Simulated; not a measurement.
C2H5FSeSi, SMILES C=C(F)[SiH2][SeH]: vertical energies of changing the electron count, run with an electronic-structure code through its Python package.

The script, `c2h5fsesi.py`:
```python
'''Vertical ionisation energy of C2H5FSeSi.'''

import dft as az


def single_point(molecule, charge=0, unpaired=0):
    calc = (
        molecule.calculation()
        .basis(gaussian='def2-SVPD')
        .functional('r2scan0')
    )
    if charge:
        calc = calc.charge(charge)
    if unpaired:
        calc = calc.spin('collinear', total=unpaired)
    report = calc.run().report
    if report['published_state_doubts']:
        print('  doubts:', report['published_state_doubts'])
    return report['free_energy_ev']


def main() -> None:
    system = (
        az.Crystal.molecule()
        .atom('C', [-1.1805, 0.7478, 0.6296])
        .atom('C', [-0.4453, 0.7704, -0.4593])
        .atom('F', [-0.4876, 1.8206, -1.3391])
        .atom('Si', [0.7407, -0.6544, -0.8034])
        .atom('Se', [2.193, -0.8886, 0.8659])
        .atom('H', [-1.8763, 1.6596, 0.8016])
        .atom('H', [-1.2121, -0.0326, 1.3245])
        .atom('H', [-0.0987, -1.8753, -0.9042])
        .atom('H', [1.3794, -0.4256, -2.0265])
        .atom('H', [1.0706, -1.173, 1.9138])
    )

    # delta-SCF style differences, no relaxation
    parent = single_point(system, 0, 0)
    cation = single_point(system, 1, 1)
    print(f'E(N)   = {parent:.5f} eV')
    print(f'E(N-1) = {cation:.5f} eV  (1 unpaired)')
    print(f'vertical ionisation energy {cation - parent:.3f} eV')


if __name__ == '__main__':
    main()
```

What does it cost to change the electron count at this fixed geometry?

At this unrelaxed geometry removing an electron costs 9.33 eV.

What the script printed:

Running `python c2h5fsesi.py` prints:
```text
E(N)   = -78080.94226 eV
E(N-1) = -78071.61111 eV  (1 unpaired)
vertical ionisation energy 9.331 eV
```

Notes:
- Total energies depend on the basis set; only differences at equal settings carry meaning.
- The geometry is a force-field or estimated start, not a minimum of this method, and the basis set is short of its limit. All parts are taken at fixed geometry, without zero-point energy. At an unrelaxed start these energies can be a whole eV from those at the minimum, and a small affinity can change sign.
- Wall time of the script: 32 s on 1 thread of Intel(R) Xeon(R) 6975P-C (Granite Rapids), with other jobs on the host, peak memory 0.75 GiB.
